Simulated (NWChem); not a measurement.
|  | SMILES | formula | geometry optimised at |
|---|---|---|---|
| A | C1C=C[SiH2]C=1 | C4H6Si | PBE0/def2-SVP |
| B | C[Si](C)(F)F | C2H6F2Si | PBE0/def2-SVP |
| C | C=CC#C[SiH3] | C4H6Si | PBE0/def2-SVP |
| D | CC[SiH2]C | C3H10Si | PBE0/def2-SVP |

Q: Rank by dipole moment, lowest first, as NWChem gives it at B3LYP/def2-SVP. Flexible species stand in one conformer each, which need not be the lowest.

A: A (0.56 D), D (0.82 D), C (1.07 D), B (2.45 D)
